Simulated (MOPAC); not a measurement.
**CH8ClNSi2 (SMILES CN([SiH3])[SiH2]Cl) at PM6-D3H4**

What is the vertical ionisation energy of CH8ClNSi2 at PM6-D3H4? 

The calculation is run with MOPAC 23.2.5.

8 further runs of the same task are left out: 8 set aside as unsound or not needed.

## 1. Starting point

CH8ClNSi2 has 13 atoms, charge 0, and is taken as a singlet. SMILES: `CN([SiH3])[SiH2]Cl`. The shape was relaxed beforehand at PM6-D3H4. This is one conformer, not always the lowest.

Bond lengths: C1–N2 1.499 Å, N2–Si3 1.776 Å, N2–Si4 1.737 Å, Si4–Cl5 2.052 Å, C1–H6 1.123 Å, C1–H7 1.124 Å, C1–H8 1.123 Å, Si3–H9 1.475 Å, Si3–H10 1.477 Å, Si3–H11 1.475 Å, Si4–H12 1.463 Å, Si4–H13 1.462 Å. Some angles: C1–N2–Si3 116.2°, C1–N2–Si4 119.0°, Si3–N2–Si4 124.7°, N2–Si4–Cl5 113.0°, N2–C1–H6 110.0°, N2–C1–H7 110.7°, N2–C1–H8 109.7°, N2–Si3–H9 110.0°, N2–Si3–H10 109.6°, N2–Si3–H11 109.7°.

## 2. Vibrational wavenumbers at PM6-D3H4

The input, job.mop:

```
THERMO(200,600,200) FORCE PM6-D3H4 AUX(PRECISION=9) THREADS=1


C -1.546600 1 0.211368 1 0.021982 1
N -0.069522 1 -0.026505 1 -0.069174 1
Si 0.490927 1 -1.654926 1 0.363485 1
Si 0.972273 1 1.298522 1 -0.487348 1
Cl 1.256495 1 2.615844 1 1.060172 1
H -2.101235 1 -0.619879 1 -0.490840 1
H -1.824949 1 1.177217 1 -0.480520 1
H -1.855220 1 0.266741 1 1.100785 1
H 0.088176 1 -2.619861 1 -0.676852 1
H 1.962631 1 -1.653058 1 0.493700 1
H -0.121036 1 -2.068556 1 1.640764 1
H 2.283878 1 0.767177 1 -0.858394 1
H 0.378593 1 2.075943 1 -1.573361 1
```

The run is started by

```bash
mopac job.mop
```

job.out:

```text
MOPAC v23.2.5
PM6-D3H4 CALCULATION RESULTS
[...]
           Empirical Formula: C H8 N Si2 Cl  =    13 atoms
      MOLECULAR POINT GROUP   :   C1
[...]
 DIPOLE           X         Y         Z       TOTAL
 POINT-CHG.    -0.727     1.666     2.038     2.731
 HYBRID        -0.916    -0.500    -0.774     1.300
 SUM           -1.643     1.166     1.264     2.379
          GRADIENT NORM =   0.04784
[...]
          ZERO POINT ENERGY      52.055 KCAL/MOL
[...]
 FREQUENCY            39.17         C  1 -- Si 3         +14.5% (999.0%)      0.0%
[...]
 FREQUENCY            56.97         C  1 -- H  6         +31.6% (999.0%)      1.0%
[...]
 FREQUENCY          2152.85         Si 4 -- H 13         +86.5% ( 93.0%)     99.4%
[...]
 FREQUENCY          2625.40         C  1 -- H  7         +63.4% ( 83.4%)     99.5%
[...]
 FREQUENCY          2633.19         C  1 -- H  8         +53.1% ( 76.1%)     98.7%
[...]
 FREQUENCY          2807.90         C  1 -- H  7         +33.5% ( 54.5%)     97.7%
[...]
   TEMP. (K)   PARTITION FUNCTION   H.O.F.    ENTHALPY  HEAT CAPACITY ENTROPY
                                   KCAL/MOL   CAL/MOLE    CAL/K/MOL  CAL/K/MOL
 298.00  VIB.     0.7741D+03                  3767.0588    23.3985    25.8595
         ROT.     0.3639D+06                   888.2803     2.9808    28.4265
         INT.     0.2817D+09                  4655.3391    26.3793    54.2860
         TRA.     0.1363D+28                  1480.4672     4.9680    40.3977
         TOT.                      -63.560    6135.8062    31.3474    94.6837
 200.00  VIB.     0.8959D+02                  1816.7034    16.3740    18.0164
         ROT.     0.2001D+06                   596.1613     2.9808    27.2378
[...]
           FORCE CONSTANT IN CARTESIAN COORDINATES (Millidynes/A)
    ATOM   CHEMICAL       X               Y               Z
   NUMBER   SYMBOL  FORCE CONSTANT  FORCE CONSTANT  FORCE CONSTANT
      1       C        6.766501        6.075239        5.897498
      2       N        7.464569        6.265610        1.454248
      3      Si        4.894396        5.609066        4.405817
      4      Si        4.974800        5.870198        3.757313
      5      Cl        0.147917        0.497601        1.937040
      6       H        1.224757        1.966021        2.281235
      7       H        1.264540        3.463332        0.738794
      8       H        1.204752        0.892602        3.376264
      9       H        0.340410        0.780377        2.128475
     10       H        2.499801        0.344990        0.380409
[...]
 * JOB ENDED NORMALLY *
[...]
```

Wall time 0.61 s (1 thread of Arm Neoverse V1, shared host).

## 3. The doublet cation: a single-point energy at PM6-D3H4

The input, run.mop:

```
PM6-D3H4 CHARGE=1 UHF 1SCF DISP AUX(PRECISION=6) T=10M THREADS=1
job CH8ClNSi2

C     -1.546600 +1     0.211368 +1     0.021982 +1
N     -0.069522 +1    -0.026505 +1    -0.069174 +1
Si     0.490927 +1    -1.654926 +1     0.363485 +1
Si     0.972273 +1     1.298522 +1    -0.487348 +1
Cl     1.256495 +1     2.615844 +1     1.060172 +1
H     -2.101235 +1    -0.619879 +1    -0.490840 +1
H     -1.824949 +1     1.177217 +1    -0.480520 +1
H     -1.855220 +1     0.266741 +1     1.100785 +1
H      0.088176 +1    -2.619861 +1    -0.676852 +1
H      1.962631 +1    -1.653058 +1     0.493700 +1
H     -0.121036 +1    -2.068556 +1     1.640764 +1
H      2.283878 +1     0.767177 +1    -0.858394 +1
H      0.378593 +1     2.075943 +1    -1.573361 +1
```

The run is started by

```bash
mopac run.mop
```

run.out:

```text
MOPAC v23.2.5
PM6-D3H4 CALCULATION RESULTS
[...]
           Empirical Formula: C H8 N Si2 Cl  =    13 atoms
      MOLECULAR POINT GROUP   :   C1
[...]
     SCF FIELD WAS ACHIEVED
[...]
                              SUM =        147.88314 KCAL/MOL = FINAL HEAT OF FORMATION
          TOTAL ENERGY            =       -804.65973 EV
          ELECTRONIC ENERGY       =      -2895.32720 EV
          CORE-CORE REPULSION     =       2090.66747 EV
          COSMO AREA              =        161.24 SQUARE ANGSTROMS
          COSMO VOLUME            =        164.49 CUBIC ANGSTROMS
          IONIZATION POTENTIAL    =         14.823514 EV
          ALPHA SOMO LUMO (EV)    =        -14.837 -5.059
          BETA  SOMO LUMO (EV)    =        -14.824 -8.456
          NO. OF ALPHA ELECTRONS  =         16
          NO. OF BETA  ELECTRONS  =         15
          MOLECULAR WEIGHT        =        125.7049         POINT GROUP:  C1
[...]
                             CARTESIAN COORDINATES
   1    C       -1.546600000     0.211368000     0.021982000
   2    N       -0.069522000    -0.026505000    -0.069174000
   3   Si        0.490927000    -1.654926000     0.363485000
   4   Si        0.972273000     1.298522000    -0.487348000
   5   Cl        1.256495000     2.615844000     1.060172000
   6    H       -2.101235000    -0.619879000    -0.490840000
   7    H       -1.824949000     1.177217000    -0.480520000
   8    H       -1.855220000     0.266741000     1.100785000
   9    H        0.088176000    -2.619861000    -0.676852000
  10    H        1.962631000    -1.653058000     0.493700000
  11    H       -0.121036000    -2.068556000     1.640764000
  12    H        2.283878000     0.767177000    -0.858394000
  13    H        0.378593000     2.075943000    -1.573361000
[...]
              NET ATOMIC CHARGES AND DIPOLE CONTRIBUTIONS
  ATOM NO.   TYPE          CHARGE      No. of ELECS.   s-Pop       p-Pop       d-Pop
    1          C          -0.360968        4.3610     1.11182     3.24914
    2          N          -0.254292        5.2543     1.57230     3.68200
    3         Si           0.526450        3.4735     1.17406     1.71330     0.58619
    4         Si           0.591429        3.4086     1.12873     1.49911     0.78074
    5         Cl          -0.134064        7.1341     1.99460     5.13704     0.00242
    6          H           0.226560        0.7734     0.77344
    7          H           0.215417        0.7846     0.78458
    8          H           0.240136        0.7599     0.75986
    9          H          -0.004821        1.0048     1.00482
   10          H          -0.015204        1.0152     1.01520
   11          H          -0.011922        1.0119     1.01192
   12          H          -0.006811        1.0068     1.00681
[...]
 DIPOLE           X         Y         Z       TOTAL
 POINT-CHG.    -3.068    -4.648    -2.103     5.954
 HYBRID        -0.776     0.577     0.528     1.102
 SUM           -3.845    -4.072    -1.575     5.817
[...]
 * JOB ENDED NORMALLY *
[...]
```

Run time: 0.06 s. Hardware: 1 thread of Arm Neoverse V1, shared host.

## 4. Summary of results

Level: PM6-D3H4.

```
                                          quantity           value
                run 2, PM6-D3H4: heat of formation  -63.6 kcal/mol
       run 2, PM6-D3H4: lowest harmonic wavenumber         39 cm⁻¹
      run 2, PM6-D3H4: highest harmonic wavenumber       2808 cm⁻¹
                run 2, PM6-D3H4: zero-point energy    217.8 kJ/mol
                      doublet cation: total energy    -29.57070 Eh
        doublet cation: HOMO energy (over α and β)       -14.82 eV
        doublet cation: LUMO energy (over α and β)        -8.46 eV
                 doublet cation: dispersion energy    -5.86 kJ/mol
                 doublet cation: heat of formation  147.9 kcal/mol
                              doublet cation: ⟨S²⟩           0.761
vertical ionisation energy (to the doublet cation)        9.169 eV
```

**Reading.** The vertical ionisation energy comes to 9.17 eV (211 kcal/mol). All 33 modes (run 2, PM6-D3H4) are real, so the shape is a minimum at this level.
